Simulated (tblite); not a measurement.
# GFN2-xTB run of CH5NSn (SMILES [CH3][Sn][NH2])

What is the energy difference between two shapes of CH5NSn at GFN2-xTB? Input form: a Python script.

The calculation is run with tblite 0.8.0.

17 further runs of the same task are left out: 17 set aside as unsound or not needed.

## (1) The molecule

The species is CH5NSn (8 atoms), meant as a singlet with charge 0. SMILES: `[CH3][Sn][NH2]`. The shape was relaxed beforehand at GFN2-xTB. This is one conformer, not always the lowest.

Bond lengths: C1–Sn2 2.264 Å, Sn2–N3 2.031 Å, C1–H4 1.090 Å, C1–H5 1.090 Å, C1–H6 1.090 Å, N3–H7 1.009 Å, N3–H8 1.009 Å. Angles: C1–Sn2–N3 93.5°, Sn2–C1–H4 111.0°, Sn2–C1–H5 113.2°, Sn2–C1–H6 110.7°, Sn2–N3–H7 125.9°, Sn2–N3–H8 126.5°, H4–C1–H5 107.4°, H4–C1–H6 107.2°, H5–C1–H6 107.2°, H7–N3–H8 107.5°.

## (2) The harmonic vibrations at GFN2-xTB

The input, molecule.xyz:

```xyz
8

C     -0.763136     0.956037    -0.625154
Sn     1.361162     0.700608     0.113680
N      1.036485    -1.193465     0.770026
H     -1.056425     0.123720    -1.264219
H     -0.911502     1.873434    -1.195166
H     -1.461275     0.980421     0.211929
H      1.716874    -1.789534     1.218101
H      0.170016    -1.708420     0.715004
```

The input, calc.py:

```python
import json
import numpy as np
from tblite.interface import Calculator
from tblite.interface import symbols_to_numbers
from ase.data import atomic_masses

symbols = list(map(str, np.loadtxt("molecule.xyz", skiprows=2, usecols=0, dtype=str, ndmin=1)))
numbers = np.array(symbols_to_numbers(symbols))
positions = np.loadtxt("molecule.xyz", skiprows=2, usecols=(1, 2, 3), ndmin=2) / 0.5291772

calc = Calculator("GFN2-xTB", numbers, positions, charge=0, uhf=0)
calc.set("verbosity", 0)
calc.set("accuracy", 0.01)
sp = calc.singlepoint()
h = 0.005  # bohr
n = positions.size
H, D = np.zeros((n, n)), np.zeros((n, 3))
for a in range(n):
    g, d = [], []
    for sign in (1, -1):
        x = positions.ravel().copy()
        x[a] += sign * h
        calc.update(x.reshape(-1, 3))
        y = calc.singlepoint()
        g.append(y.get('gradient').ravel())
        d.append(y.get('dipole'))
    H[a], D[a] = (g[0] - g[1]) / (2 * h), (d[0] - d[1]) / (2 * h)
mass = np.repeat(atomic_masses[numbers], 3)
H = (H + H.T) / 2 / np.sqrt(np.outer(mass, mass))
# project out translations and rotations
com = positions - atomic_masses[numbers] @ positions / atomic_masses[numbers].sum()
T = [np.tile(v, len(numbers)) for v in np.eye(3)] + [np.cross(com, v).ravel() for v in np.eye(3)]
U, sv, _ = np.linalg.svd((np.array(T) * np.sqrt(mass)).T)
Q = U[:, (sv > 1e-3 * sv.max()).sum():]
w, V = np.linalg.eigh(Q.T @ H @ Q)
freq = np.sign(w) * np.sqrt(np.abs(w)) * 5140.487
inten = (((Q @ V).T / np.sqrt(mass)) @ D) ** 2
inten = inten.sum(axis=1) * 974.88
print(f"E = {sp.get('energy'):.8f} Eh, max gradient {np.abs(sp.get('gradient')).max():.2e} Eh/bohr")
print("mode   frequency/cm^-1   IR/(km/mol)")
for i, (v, s) in enumerate(zip(freq, inten), 1):
    print(f"{i:4d} {v:14.2f} {s:14.3f}")
zpe = freq[freq > 0].sum() / 2 / 219474.63
print(f"imaginary modes: {(freq < -10).sum()}, zero-point energy {zpe:.6f} Eh = {zpe * 2625.4996:.4f} kJ/mol")
out = {k: np.asarray(sp.get(k)).tolist() for k in ("energy", "gradient", "charges", "dipole", "orbital-energies", "orbital-occupations")}
out.update(symbols=symbols, positions=(positions * 0.529177210903).tolist(), frequencies=freq.tolist(), intensities=inten.tolist(), zpe=zpe)
json.dump(out, open("results.json", "w"))
```

On the command line:

```sh
$ python calc.py
```

The log of the run:

```text
E = -9.70904651 Eh, max gradient 1.56e-05 Eh/bohr
mode   frequency/cm^-1   IR/(km/mol)
   1          27.48          0.415
   2         162.43          0.128
   3         377.93          2.593
   4         429.33        177.559
   5         456.13         54.819
   6         530.20        137.761
   7         557.27         62.254
   8         583.88         59.916
   9         659.80         75.278
  10        1262.67         11.824
  11        1468.11          0.922
  12        1473.76          0.216
  13        1498.45          0.163
  14        2970.34         62.793
  15        2974.97         47.084
  16        2979.79         56.616
  17        3435.26         14.182
  18        3459.87          3.448
imaginary modes: 0, zero-point energy 0.057655 Eh = 151.3735 kJ/mol
```

It took 0.61 s on 1 thread of Intel Xeon at 2.70GHz, shared host.

## (3) The distorted shape: energy and gradient at GFN2-xTB

The input, start.xyz:

```xyz
8

C     -0.536440     0.924010    -0.866992
Sn     1.525460     0.701110    -0.154992
N      1.203260    -1.179390     0.492108
H     -0.812340     0.074110    -1.497292
H     -0.673540     1.844410    -1.437092
H     -1.419800     0.951700     0.247900
H      1.906260    -1.744690     0.941208
H      0.326360    -1.673190     0.418308
```

The input, job.py:

```python
"""GFN2-xTB energy and gradient"""
import json
import numpy as np
from tblite.interface import Calculator
from tblite.interface import symbols_to_numbers

symbols = list(map(str, np.loadtxt("start.xyz", skiprows=2, usecols=0, dtype=str, ndmin=1)))
numbers = np.array(symbols_to_numbers(symbols))
positions = np.loadtxt("start.xyz", skiprows=2, usecols=(1, 2, 3), ndmin=2) / 0.5291772

xtb = Calculator("GFN2-xTB", numbers, positions, charge=0, uhf=0)
xtb.set("verbosity", 0)
xtb.set("accuracy", 0.1)
xtb.add("spin-polarization", 1.0)
sp = xtb.singlepoint()

print(f"Total energy: {sp.get('energy') * 627.5095:.8f} kcal/mol")
eps = np.atleast_2d(sp.get("orbital-energies")) * 27.211386
occ = np.atleast_2d(sp.get("orbital-occupations"))
filled = occ.sum(axis=0) if eps.shape[0] == 1 else occ[0]
homo = np.nonzero(filled > 0.5)[0].max()
print("  MO   occupation   energy/eV")
for i in range(max(0, homo - 4), min(eps.shape[1], homo + 5)):
    print(f"{i + 1:4d} {filled[i]:10.4f} {eps[0, i]:12.4f}")
mu = sp.get("dipole") * 2.541746
print(f"dipole: {np.linalg.norm(mu):.4f} D, components " + " ".join(f"{c:.4f}" for c in mu))
q = sp.get("charges")
g = sp.get("gradient")
print("atom     charge      dE/dx        dE/dy        dE/dz   (Eh/bohr)")
for i, s in enumerate(symbols):
    print(f"{s:<2}{i + 1:<3} {q[i]:9.4f} {g[i, 0]:12.7f} {g[i, 1]:12.7f} {g[i, 2]:12.7f}")
print(f"gradient norm {np.linalg.norm(g):.6f} Eh/bohr")
out = {k: np.asarray(sp.get(k)).tolist() for k in ("energy", "gradient", "charges", "dipole", "orbital-energies", "orbital-occupations")}
out.update(symbols=symbols, positions=(positions * 0.529177210903).tolist())
json.dump(out, open("results.json", "w"))
```

On the command line:

```sh
$ python job.py
```

The log of the run:

```text
Total energy: -6070.94262225 kcal/mol
  MO   occupation   energy/eV
   5     1.0000     -12.1185
   6     1.0000     -11.6017
   7     1.0000     -11.4185
   8     1.0000      -9.9740
   9     1.0000      -9.7988
  10     0.0000      -6.3792
  11     0.0000      -3.7424
  12     0.0000      -3.1840
  13     0.0000      -2.5306
dipole: 1.5262 D, components 1.4431 0.4734 -0.1501
atom     charge      dE/dx        dE/dy        dE/dz   (Eh/bohr)
C 1     -0.1611    0.0410284   -0.0009477   -0.0418870
Sn2      0.2170   -0.0135172   -0.0035658   -0.0052578
N 3     -0.4113   -0.0005180   -0.0015259    0.0011174
H 4      0.0433    0.0065217   -0.0041706   -0.0060037
H 5      0.0288    0.0080277    0.0021177   -0.0050941
H 6     -0.0144   -0.0419745    0.0006517    0.0603515
H 7      0.1418    0.0036182    0.0042459   -0.0004604
H 8      0.1558   -0.0031862    0.0031948   -0.0027660
gradient norm 0.096542 Eh/bohr
```

Wall time 0.27 s (1 thread of Intel Xeon at 2.70GHz, shared host).

## (4) Summary of results

At GFN2-xTB:

| quantity | value |
| --- | --- |
| first shape: total energy | -9.70905 Eh |
| first shape: dipole moment | 1.51 D |
| first shape: HOMO energy | -9.75 eV |
| first shape: LUMO energy | -6.44 eV |
| first shape: HOMO–LUMO gap | 3.31 eV |
| first shape: largest force on an atom | 0.001 eV/Å |
| first shape: lowest harmonic wavenumber | 27 cm⁻¹ |
| first shape: highest harmonic wavenumber | 3460 cm⁻¹ |
| first shape: zero-point energy | 151.4 kJ/mol |
| distorted shape: total energy | -9.67466 Eh |
| distorted shape: dipole moment | 1.53 D |
| distorted shape: HOMO energy | -9.80 eV |
| distorted shape: LUMO energy | -6.38 eV |
| distorted shape: HOMO–LUMO gap | 3.42 eV |
| distorted shape: largest force on an atom | 3.780 eV/Å |
| energy change with the atoms displaced | 0.936 eV |

**Reading.** With the atoms displaced the energy rises by 0.94 eV (21.6 kcal/mol). All 18 modes (first shape) are real, though the softest (27 cm⁻¹) is within numerical noise. Mulliken charges (first shape) run from -0.41 on N3 to +0.23 on Sn2.
